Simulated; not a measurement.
**Ta4Mo3: a trial structure relaxed**

Where does this trial cell of Ta4Mo3 go when cell and atoms are let free?

Program: an electronic-structure code. Level of theory: DFT PBE, scalar-relativistic, plane waves, PAW. These are calculated values, not measurements.

**1. The structure to begin with**

Symmetry: Pm-3m, No. 221, cubic system. Conventional cell: a = 5.290 Å, b = 5.290 Å, c = 5.290 Å, α = 90.00°, β = 90.00°, γ = 90.00°. Ta (site symmetry 4/mmm) has 2 Ta at 2.65 Å and 4 Mo at 2.65 Å in its first shell of neighbours. Ta (site symmetry m-3m) is surrounded by 6 Ta at 2.65 Å. Around Mo (site symmetry 4/mmm) lie 4 Ta at 2.65 Å.

As a file:

```
Ta Mo
1.0
     5.29030    0.00000    0.00000
     0.00000    5.29030    0.00000
     0.00000    0.00000    5.29030
Ta Mo
4 3
Cartesian
  2.6452 0.0000 0.0000
  0.0000 2.6452 0.0000
  0.0000 0.0000 2.6452
  0.0000 0.0000 0.0000
  0.0000 2.6452 2.6452
  2.6452 0.0000 2.6452
  2.6452 2.6452 0.0000
```

The cell is invented: random cell by space group and Wyckoff sites (Pm-3m, No. 221). The dimensions are guesses.

**2. The guess as it stands, on a coarse mesh**

The input, input.yaml:

```yaml
crystal:
  lattice:
    - [5.29030491, 0.0, 0.0]
    - [0.0, 5.29030491, 0.0]
    - [0.0, 0.0, 5.29030491]
  atoms:
    - { symbol: Ta, position: [0.5, 0.0, 0.0] }
    - { symbol: Ta, position: [0.0, 0.5, 0.0] }
    - { symbol: Ta, position: [0.0, 0.0, 0.5] }
    - { symbol: Ta, position: [0.0, 0.0, 0.0] }
    - { symbol: Mo, position: [0.0, 0.5, 0.5] }
    - { symbol: Mo, position: [0.5, 0.0, 0.5] }
    - { symbol: Mo, position: [0.5, 0.5, 0.0] }
basis:
  ecutwfc: 420
kpoints:
  mp_grid: { grid: [4, 4, 4] }
hamiltonian:
  xc: pbe
scf:
  occupations: { method: gaussian, width: 0.1 }
  lower_state_search: "off"
output:
  forces: true
  stress: true
  eigenvalues: true
```

Run with:

```sh
$ dft run input.yaml --threads 1 --pin off --max-ram 2560MiB --backend cpu --events-out ev --progress --plain --runs-dir out
```

Log (excerpt; [...] marks lines left out):

```text
[...]
SCF converged after 7 iterations
Free energy (F): -54586.894553 eV
[...]
E sigma→0 (E₀):  -54586.867583 eV
Entropy (-TS):   -0.053940 eV (-7.706 meV/atom)
Fermi energy:    14.966793 eV
[...]
--- Forces (eV/Å), atoms counted from 1 ---
  atom   1  Ta     0.00000000    -0.00000000     0.00000000
  atom   2  Ta     0.00000000     0.00000000     0.00000000
  atom   3  Ta     0.00000000     0.00000000     0.00000000
  atom   4  Ta    -0.00000000     0.00000000     0.00000000
  atom   5  Mo     0.00000000     0.00000000    -0.00000000
  atom   6  Mo     0.00000000    -0.00000000     0.00000000
  atom   7  Mo     0.00000000    -0.00000000    -0.00000000
[...]
--- Stress (GPa, compression-positive) ---
       -3.129531       0.000000       0.000000
        0.000000      -3.129531       0.000000
        0.000000       0.000000      -3.129531
  P = ⅓ Tr σ = -3.1295 GPa (-31.295 kbar)
--- Band table (eV; the first three rows and the last of 10) ---
[...]
```

Run time: 3.4 s. Hardware: 1 thread of Intel Xeon Platinum 8488C (Sapphire Rapids), shared host; peak memory 0.45 GiB.

From the probe: pressure -3.1 GPa, largest force 0.00 eV/Å, gap on this mesh none (metal). A guess like this is first relaxed loosely on the coarse mesh.

**3. A loose first relaxation**

input.yaml: that of step 2 with these lines changed.

```diff
@@ -26 +26,6 @@
   eigenvalues: true
+relax:
+  adjacent_minimum: "off"
+  f_tol: 0.04
+  max_steps: 70
+  cell: { stress_tol: 0.4 }
```

Run with:

```sh
$ dft run input.yaml --threads 1 --pin off --max-ram 2560MiB --backend cpu --events-out ev --progress --plain --runs-dir out
```

Log:

```text
Warning: RAYON_NUM_THREADS=1 ignored (pool sized by the plan → 1); use --threads N
Engine: dft, x86_64-unknown-linux-gnu
Pseudopotentials: kind: paw
Pseudopotential: Ta, paw, valence charge 13, recommended cutoff 420 eV (normal), Ta.paw
Pseudopotential: Mo, paw, valence charge 14, recommended cutoff 420 eV (normal), Mo.paw
Functional definition: PBE
  parameter kappa = 0.804
  parameter beta = 0.06672455060314922
  exchange = pbe_x(kappa = kappa, mu = beta*pi^2/3)
  correlation = pbe_c(beta = beta)
Crystal: 7 atoms, lattice volume = 148.061 Å³
Basis set: ecut = 420 eV, 2945 PW (Γ), exchange–correlation on 72×72×72 points (8 copies of the dense FFT grid, shifted against one another)
Bands: 57, of which v1, the nominal top of the filled ones, is band 47 counted from 1 (46 counted from 0)
Symmetry: 48 space group operations
Space group: Pm-3m (ITA 221), of the structure as read, at distance tolerance 5.3e-5 Å
k-points: 10 of 64
Non-local potential: Ta, projectors of the file, l = 0: 3, l = 1: 2, l = 2: 2, l = 3: 1
Non-local potential: Mo, projectors of the file, l = 0: 3, l = 1: 2, l = 2: 2, l = 3: 1
PAW form: soft (Blöchl's): semilocal exchange-correlation on the pseudo side does not see the compensation charge
PAW one-centre angular grid: Ta, 590 points (default); XC on 64 Gauss nodes
PAW one-centre angular grid: Mo, 590 points (default); XC on 64 Gauss nodes
Initial density: superposition of atomic densities (neutral atoms: chi_scale 0, normalization atom), corrected by the library's trained network
Initial wavefunctions: pseudopotential atomic-orbital guess
Functional: x = pbe(κ = 0.804, μ = 0.2195149727645171), c = pbe(β = 0.06672455060314922)
SCF iter   1: F=—  HF=-54586.914875 eV  |F-HF|=—  |Δ(HF+E_count)|=         —  Δρ=6.00e-3  dr2=8.98e-2  ethr=1.77e-3  ⟨swp⟩=5.0  Hψ=2154  notcnv=0
preconditioner: auto → Kerker (q_TF=auto, 2.529 Å⁻¹)  [metal: Δε(μ)=0.072 eV  Ē_g=3.542 eV  σ=0.100 eV  W_gap=0.37  n_scr=32 (ndim 8)  ℏωp=18.8 eV  f_vac=0.000  D(μ)=10.80/eV (n_scr^D=122)]
SCF iter   2: F=—  HF=-54586.902052 eV  |F-HF|=—  |Δ(HF+E_count)|=   1.28e-2  Δρ=3.27e-3  dr2=3.46e-2  ethr=9.55e-5  ⟨swp⟩=1.2  Hψ=662  notcnv=0
SCF iter   3: F=—  HF=-54586.895128 eV  |F-HF|=—  |Δ(HF+E_count)|=   6.92e-3  Δρ=8.09e-4  dr2=2.82e-3  ethr=3.68e-5  ⟨swp⟩=2.0  Hψ=676  notcnv=0
SCF iter   4: F=—  HF=-54586.894467 eV  |F-HF|=—  |Δ(HF+E_count)|=   6.61e-4  Δρ=2.97e-4  dr2=3.00e-4  ethr=3.00e-6  ⟨swp⟩=2.0  Hψ=674  notcnv=0
SCF iter   5: F=—  HF=-54586.894426 eV  |F-HF|=—  |Δ(HF+E_count)|=   4.10e-5  Δρ=1.06e-4  dr2=2.81e-5  ethr=3.20e-7  ⟨swp⟩=2.0  Hψ=679  notcnv=0
SCF iter   6: F=—  HF=-54586.894553 eV  |F-HF|=—  |Δ(HF+E_count)|=   1.26e-4  Δρ=3.16e-5  dr2=2.07e-6  ethr=2.99e-8  ⟨swp⟩=2.1  Hψ=689  notcnv=0  defer=1
SCF iter   7: F=-54586.894553 eV  HF=-54586.894553 eV  |F-HF|=2.71e-8  |Δ(HF+E_count)|=   1.73e-7  Δρ=7.46e-6  dr2=6.48e-8  ethr=1.06e-10  ⟨swp⟩=10.0  Hψ=2589  notcnv=0
SCF 1 converged in 7 iterations: F = -54586.894553 eV  dr2 = 6.48e-8
relax step   1: F+E_penalty+E_count = -54586.89455286 eV  Δ(F+E_penalty+E_count) = +0.000e0 eV  max|allowed force component| = 5.098e-29 eV/Å  Δτ_max = 0.0000 Å  P = -3.130 GPa  Ω = 148.061 Å³  (7 SCF iters, dr2 threshold 1.00e-7 eV, accepted)
Crystal: 7 atoms, lattice volume = 139.678 Å³
Basis set: ecut = 420 eV, 2777 PW (Γ), exchange–correlation on 72×72×72 points (8 copies of the dense FFT grid, shifted against one another)
Initial density: handed on by an earlier stage of this run
Initial wavefunctions: those handed on with the density
iter 1 solved again at ethr=1.09e-3 eV; its pass at ethr=3.10e-3 eV (dr2=1.03e0 eV) is discarded
SCF iter   1: F=—  HF=-54586.952079 eV  |F-HF|=—  |Δ(HF+E_count)|=         —  Δρ=1.45e-2  dr2=1.03e0  ethr=1.09e-3  ⟨swp⟩=1.0  Hψ=2943  notcnv=0
preconditioner: auto → Kerker (q_TF=auto, 2.554 Å⁻¹)  [metal: Δε(μ)=0.013 eV  Ē_g=3.788 eV  σ=0.100 eV  W_gap=0.08  n_scr=32 (ndim 8)  ℏωp=19.4 eV  f_vac=0.000  D(μ)=10.54/eV (n_scr^D=122)]
SCF iter   2: F=—  HF=-54586.880805 eV  |F-HF|=—  |Δ(HF+E_count)|=   7.13e-2  Δρ=6.95e-3  dr2=2.63e-1  ethr=1.09e-3  ⟨swp⟩=1.1  Hψ=572  notcnv=0
SCF iter   3: F=—  HF=-54586.852716 eV  |F-HF|=—  |Δ(HF+E_count)|=   2.81e-2  Δρ=9.96e-4  dr2=6.45e-3  ethr=2.80e-4  ⟨swp⟩=2.4  Hψ=668  notcnv=0
SCF iter   4: F=—  HF=-54586.851644 eV  |F-HF|=—  |Δ(HF+E_count)|=   1.07e-3  Δρ=2.87e-4  dr2=2.71e-4  ethr=6.86e-6  ⟨swp⟩=2.0  Hψ=704  notcnv=0
SCF iter   5: F=—  HF=-54586.851741 eV  |F-HF|=—  |Δ(HF+E_count)|=   9.69e-5  Δρ=8.64e-5  dr2=2.40e-5  ethr=2.88e-7  ⟨swp⟩=2.0  Hψ=715  notcnv=0
SCF iter   6: F=—  HF=-54586.851739 eV  |F-HF|=—  |Δ(HF+E_count)|=   2.39e-6  Δρ=2.42e-5  dr2=1.16e-6  ethr=2.55e-8  ⟨swp⟩=2.0  Hψ=714  notcnv=0
SCF iter   7: F=-54586.851739 eV  HF=-54586.851739 eV  |F-HF|=1.16e-8  |Δ(HF+E_count)|=   2.19e-7  Δρ=5.86e-6  dr2=4.27e-8  ethr=7.45e-10  ⟨swp⟩=6.5  Hψ=2112  notcnv=0
SCF 2 converged in 7 iterations: F = -54586.851739 eV  dr2 = 4.27e-8
relax step   2: F+E_penalty+E_count = -54586.85173892 eV  Δ(F+E_penalty+E_count) = +4.281e-2 eV  max|allowed force component| = 3.625e-29 eV/Å  Δτ_max = 0.0000 Å  P = +5.251 GPa  Ω = 139.678 Å³  energy of the carried Pulay correction = +2.210e-3 eV  (7 SCF iters, dr2 threshold 7.00e-7 eV, rejected (line search))
Crystal: 7 atoms, lattice volume = 144.816 Å³
Basis set: ecut = 420 eV, 2897 PW (Γ), exchange–correlation on 72×72×72 points (8 copies of the dense FFT grid, shifted against one another)
iter 1 solved again at ethr=4.55e-4 eV; its pass at ethr=3.10e-3 eV (dr2=4.28e-1 eV) is discarded
SCF iter   1: F=—  HF=-54586.971748 eV  |F-HF|=—  |Δ(HF+E_count)|=         —  Δρ=9.18e-3  dr2=4.35e-1  ethr=4.55e-4  ⟨swp⟩=1.1  Hψ=2479  notcnv=0
preconditioner: auto → Kerker (q_TF=auto, 2.539 Å⁻¹)  [metal: Δε(μ)=0.057 eV  Ē_g=3.625 eV  σ=0.100 eV  W_gap=0.30  n_scr=32 (ndim 8)  ℏωp=19.0 eV  f_vac=0.000  D(μ)=10.96/eV (n_scr^D=122)]
SCF iter   2: F=—  HF=-54586.940433 eV  |F-HF|=—  |Δ(HF+E_count)|=   3.13e-2  Δρ=4.27e-3  dr2=1.06e-1  ethr=4.55e-4  ⟨swp⟩=1.1  Hψ=571  notcnv=0
SCF iter   3: F=—  HF=-54586.929524 eV  |F-HF|=—  |Δ(HF+E_count)|=   1.09e-2  Δρ=5.58e-4  dr2=1.79e-3  ethr=1.13e-4  ⟨swp⟩=2.1  Hψ=670  notcnv=0
SCF iter   4: F=—  HF=-54586.929212 eV  |F-HF|=—  |Δ(HF+E_count)|=   3.12e-4  Δρ=1.74e-4  dr2=1.26e-4  ethr=1.91e-6  ⟨swp⟩=2.0  Hψ=721  notcnv=0
SCF iter   5: F=—  HF=-54586.929181 eV  |F-HF|=—  |Δ(HF+E_count)|=   3.10e-5  Δρ=6.21e-5  dr2=1.31e-5  ethr=1.34e-7  ⟨swp⟩=2.0  Hψ=731  notcnv=0
SCF iter   6: F=—  HF=-54586.929323 eV  |F-HF|=—  |Δ(HF+E_count)|=   1.42e-4  Δρ=1.96e-5  dr2=7.74e-7  ethr=1.39e-8  ⟨swp⟩=2.0  Hψ=719  notcnv=0
SCF iter   7: F=—  HF=-54586.929326 eV  |F-HF|=—  |Δ(HF+E_count)|=   3.24e-6  Δρ=4.97e-6  dr2=3.88e-8  ethr=8.23e-10  ⟨swp⟩=2.0  Hψ=743  notcnv=0
SCF iter   8: F=-54586.929326 eV  HF=-54586.929326 eV  |F-HF|=5.89e-10  |Δ(HF+E_count)|=   1.98e-8  Δρ=1.34e-6  dr2=2.86e-9  ethr=4.77e-12  ⟨swp⟩=6.8  Hψ=2136  notcnv=0
SCF 3 converged in 8 iterations: F = -54586.929326 eV  dr2 = 2.86e-9
relax step   3: F+E_penalty+E_count = -54586.92932596 eV  Δ(F+E_penalty+E_count) = -3.477e-2 eV  max|allowed force component| = 1.108e-29 eV/Å  Δτ_max = 0.0000 Å  P = -0.166 GPa  Ω = 144.816 Å³  energy of the carried Pulay correction = +8.404e-4 eV  (8 SCF iters, accepted)
Initial wavefunctions: pseudopotential atomic-orbital guess (no wavefunctions were taken with the density)
iter 1 solved again at ethr=7.34e-8 eV; its pass at ethr=3.10e-3 eV (dr2=6.90e-5 eV) is discarded
SCF iter   1: F=—  HF=-54586.928361 eV  |F-HF|=—  |Δ(HF+E_count)|=         —  Δρ=4.08e-5  dr2=3.18e-7  ethr=7.34e-8  ⟨swp⟩=3.7  Hψ=3638  notcnv=0
preconditioner: auto → Kerker (q_TF=auto, 2.539 Å⁻¹)  [metal: Δε(μ)=0.008 eV  Ē_g=3.625 eV  σ=0.100 eV  W_gap=0.05  n_scr=32 (ndim 8)  ℏωp=19.0 eV  f_vac=0.000  D(μ)=10.45/eV (n_scr^D=122)]
SCF iter   2: F=—  HF=-54586.928511 eV  |F-HF|=—  |Δ(HF+E_count)|=   1.50e-4  Δρ=2.12e-5  dr2=8.24e-8  ethr=3.38e-10  ⟨swp⟩=2.1  Hψ=1070  notcnv=0
iter 3 did not close the SCF: its close was put off for the readings that it lacked (scf_convergence_deferred on its scf_iter line)
SCF iter   3: F=-54586.928511 eV  HF=-54586.928511 eV  |F-HF|=1.82e-10  |Δ(HF+E_count)|=   6.84e-8  Δρ=1.09e-6  dr2=7.33e-10  ethr=8.77e-11  ⟨swp⟩=2.0  Hψ=965  notcnv=0
iter 4 did not close the SCF: its close was put off for the readings that it lacked (scf_convergence_deferred on its scf_iter line)
SCF iter   4: F=-54586.928511 eV  HF=-54586.928511 eV  |F-HF|=7.28e-12  |Δ(HF+E_count)|=  3.64e-10  Δρ=3.51e-7  dr2=1.37e-10  ethr=1.00e-12  ⟨swp⟩=1.9  Hψ=629  notcnv=0
iter 5 did not close the SCF: its close was put off for the readings that it lacked (scf_convergence_deferred on its scf_iter line)
SCF iter   5: F=-54586.928511 eV  HF=-54586.928511 eV  |F-HF|=7.28e-12  |Δ(HF+E_count)|=  2.18e-11  Δρ=5.70e-8  dr2=6.24e-12  ethr=1.00e-12  ⟨swp⟩=1.0  Hψ=570  notcnv=0
iter 6 did not close the SCF: its close was put off for the readings that it lacked (scf_convergence_deferred on its scf_iter line)
SCF iter   6: F=-54586.928511 eV  HF=-54586.928511 eV  |F-HF|=0.00e0  |Δ(HF+E_count)|=  7.28e-12  Δρ=1.92e-8  dr2=8.15e-13  ethr=1.00e-12  ⟨swp⟩=1.0  Hψ=570  notcnv=0
SCF iter   7: F=-54586.928511 eV  HF=-54586.928511 eV  |F-HF|=1.46e-11  |Δ(HF+E_count)|=  1.46e-11  Δρ=6.14e-9  dr2=1.26e-13  ethr=1.00e-12  ⟨swp⟩=1.9  Hψ=1285  notcnv=0
SCF 4 converged in 7 iterations: F = -54586.928511 eV  dr2 = 1.26e-13
relax step   4: F+E_penalty+E_count = -54586.92851101 eV  Δ(F+E_penalty+E_count) = +8.149e-4 eV  max|allowed force component| = 2.177e-29 eV/Å  Δτ_max = 0.0000 Å  P = -0.170 GPa  Ω = 144.816 Å³  stress off target by 1.70e-1 GPa  SCF on the basis re-selected at this cell (its energy is not comparable with the rows above)  (7 SCF iters)
basis re-selected at this cell: Δ(F+E_penalty+E_count) = +8.149e-4 eV, ΔP = -0.003 GPa vs the last step (what re-selecting the basis moved, of the pressure what is left beyond the Pulay correction that the steps carried, after the strain that the cell walked since its last selection, with what the two solves' SCF thresholds leave and, on support functions, any second-order correction that the steps lacked; it is no measure of the basis error at this ecutwfc). This SCF's stress stands 1.70e-1 GPa from its target on what of the cell is left free (relax.cell.stress_tol is 4.00e-1 GPa) and its largest allowed force component is 2.18e-29 eV/Å (relax.f_tol is 4.00e-2 eV/Å): within both
SCF converged after 7 iterations
Free energy (F): -54586.928511 eV
Harris-Foulkes:  -54586.928511 eV  (|F-HF|=1.46e-11)
Internal energy: -54586.876283 eV  (E = F + TS)
E sigma→0 (E₀):  -54586.902397 eV
Entropy (-TS):   -0.052228 eV (-7.461 meV/atom)
Fermi energy:    15.385807 eV
--- Per-component energies (eV) ---
  E_band       = -974.733331
  E_kinetic    = 2784.043290
  E_local      = -6326.634404  (includes V_loc(G=0)·N_el)
  E_nonlocal   = 503.112679
  E_hartree    = 2222.805499
  E_xc         = -1416.132357
  E_vxc        = -1492.294633  (∫ρ·V_xc dr)
  E_paw        = -43194.593736  (= ΣΔE_a)
  E_vpaw       = -888.571924  (= ΣTr[D̂ρ^β])
  E_aug_tail   = 0.000642  (compensation charges beyond the density's cutoff)
  E_ewald      = -9159.477896
  E_smearing   = -0.052228  (= −TS)
  E_closure    = 0.000000  (closes the sum)
  Σ components = -54586.928511   (vs F -54586.928511, Δ=0.00e0)
--- Forces (eV/Å), atoms counted from 1 ---
  atom   1  Ta     0.00000000     0.00000000     0.00000000
  atom   2  Ta    -0.00000000    -0.00000000    -0.00000000
  atom   3  Ta     0.00000000    -0.00000000    -0.00000000
  atom   4  Ta     0.00000000    -0.00000000    -0.00000000
  atom   5  Mo     0.00000000    -0.00000000    -0.00000000
  atom   6  Mo    -0.00000000     0.00000000     0.00000000
  atom   7  Mo     0.00000000     0.00000000     0.00000000
  max |Σ_I F_I| component: 2.64e-29 eV/Å
--- Stress (GPa, compression-positive) ---
       -0.169710       0.000000       0.000000
        0.000000      -0.169710       0.000000
        0.000000       0.000000      -0.169710
  P = ⅓ Tr σ = -0.1697 GPa (-1.697 kbar)
--- Band table (eV; the first three rows and the last of 10) ---
  k-point 0: bands = ["-52.0333", "-51.9769", "-51.9769", "-51.6914", "-45.1487", "-45.1465", "-45.1465", "-19.7926", "-19.7926", "-19.7926", "-19.7192", "-19.7192", "-19.7192", "-19.2826", "-19.2826", "-19.2826", "-19.2169", "-19.2169", "-19.2169", "-18.1259", "-18.1259", "-18.1259", "-18.1059", "-18.1059", "-18.1059", "-17.6457", "-17.6457", "-17.6457", "8.5589", "10.9923", "10.9923", "10.9923", "11.8016", "11.8016", "12.2183", "12.2183", "12.6742", "12.7943", "13.1001", "13.1001", "13.1001", "13.4818", "13.4818", "13.9750", "15.9262", "15.9262", "15.9262", "16.6585", "16.6585", "16.6585", "17.2395", "17.2395", "17.2395", "17.8576", "17.8576", "18.3904", "18.3904"]
  k-point 1: bands = ["-52.0251", "-51.9776", "-51.9766", "-51.6988", "-45.1490", "-45.1472", "-45.1469", "-19.7763", "-19.7763", "-19.7222", "-19.7222", "-19.6145", "-19.5505", "-19.2912", "-19.2912", "-19.2273", "-19.2215", "-19.2215", "-19.0674", "-18.3292", "-18.3043", "-18.1225", "-18.1225", "-18.1063", "-18.1063", "-17.8971", "-17.6518", "-17.6518", "9.0101", "11.1215", "11.4406", "11.4406", "11.4749", "12.2135", "12.3231", "12.7430", "12.8719", "12.8736", "13.0015", "13.3976", "13.3976", "13.6196", "13.8806", "14.3968", "14.6510", "14.6510", "15.4254", "16.3273", "16.3273", "16.6927", "17.2334", "17.5226", "17.7359", "18.0062", "18.0062", "18.3385", "18.3799"]
  k-point 2: bands = ["-52.0162", "-51.9790", "-51.9764", "-51.7065", "-45.1495", "-45.1480", "-45.1472", "-19.7522", "-19.7522", "-19.7324", "-19.7324", "-19.3288", "-19.3005", "-19.3005", "-19.2992", "-19.2525", "-19.2258", "-19.2258", "-18.6581", "-18.6208", "-18.5852", "-18.3466", "-18.1203", "-18.1203", "-18.1054", "-18.1054", "-17.6580", "-17.6580", "9.6894", "10.8115", "11.2883", "12.3869", "12.5274", "12.5274", "12.6103", "12.6801", "12.7333", "12.8015", "12.8015", "13.0866", "13.6948", "14.2927", "14.4300", "14.4300", "14.5243", "15.2498", "15.2498", "15.3803", "16.1214", "16.1513", "16.7290", "16.7769", "17.2290", "17.7471", "17.9761", "18.2845", "18.7702"]
  k-point 9: bands = ["-51.9780", "-51.9780", "-51.9780", "-51.7434", "-45.1503", "-45.1503", "-45.1503", "-19.3209", "-19.3209", "-19.3209", "-19.2868", "-19.2868", "-19.2868", "-19.2737", "-19.2086", "-19.2086", "-18.6938", "-18.6213", "-18.6213", "-18.6137", "-18.6137", "-18.6137", "-18.5692", "-18.5692", "-18.5692", "-18.4362", "-18.4362", "-18.4362", "12.0402", "12.5673", "12.5673", "12.5673", "12.7777", "12.7777", "12.7777", "13.3202", "14.8178", "14.8178", "14.8178", "14.9181", "14.9181", "15.0479", "15.0479", "15.0479", "15.4917", "15.4917", "15.4917", "16.2707", "16.2707", "16.2707", "16.2710", "16.2710", "16.2710", "16.6944", "16.6944", "16.9808", "16.9808"]
--- Relaxed structure (3 steps of the walk, 2 accepted, 1 SCFs on fresh bases) ---
  F+E_penalty+E_count = -54586.92851101 eV   max|allowed force component| = 2.177e-29 eV/Å   (the final SCF, on the basis selected at the relaxed cell)
  cell:  # Å, volume = 144.8159 Å³
    - [5.251363699205007, -7.462978534500539e-34, 1.925929944387236e-34]
    - [-2.32716534946791e-34, 5.251363699205007, 0.0]
    - [1.925929944387236e-34, 0.0, 5.251363699205007]
  atoms:
    - { symbol: Ta, position: [0.5, 8.670448719539083e-48, -6.307724715817582e-48] }
    - { symbol: Ta, position: [-1.8919966829800635e-46, 0.5, -6.306677917093985e-48] }
    - { symbol: Ta, position: [-1.8919966829800635e-46, 8.041014344294831e-47, 0.5] }
    - { symbol: Ta, position: [-5.676010125384586e-47, 1.9708368490918712e-47, -1.7343364272008454e-47] }
    - { symbol: Mo, position: [-6.779734963619863e-47, 0.5, 0.5] }
    - { symbol: Mo, position: [0.5, -6.859383351980611e-47, 0.5] }
    - { symbol: Mo, position: [0.5, 0.5, 3.7838330000775214e-47] }
```

It took 17 s on 1 thread of Intel Xeon Platinum 8488C (Sapphire Rapids), shared host; peak memory 0.47 GiB.

Relaxation path:

```csv
step,energy from step 1 (eV/cell),largest force component (eV/Å),pressure (GPa),volume (Å³)
1,0.0000,0.0000,-3.13,148.06
2,0.0428,0.0000,5.25,139.68
3,-0.0348,0.0000,-0.17,144.82
4,-0.0340,0.0000,-0.17,144.82
```

Step 1 is the start. Step 4 repeats the geometry before it on a plane-wave basis chosen anew for that cell, so its energy need not be comparable with the rows above. Step 2 was tried and not accepted.

|  | before | after | change |
| --- | --- | --- | --- |
| a (Å) | 5.290 | 5.251 | -0.7 % |
| b (Å) | 5.290 | 5.251 | -0.7 % |
| c (Å) | 5.290 | 5.251 | -0.7 % |
| volume (Å³/atom) | 21.15 | 20.69 | -2.2 % |
| shortest distance (Å) | 2.645 | 2.626 | -0.7 % |
| space group (0.01 Å) | Pm-3m | Pm-3m | same |

Forces and stress were held to the start's 48 operations: a distortion of lower symmetry was not tested.

(Continued in part 2 of 2.)
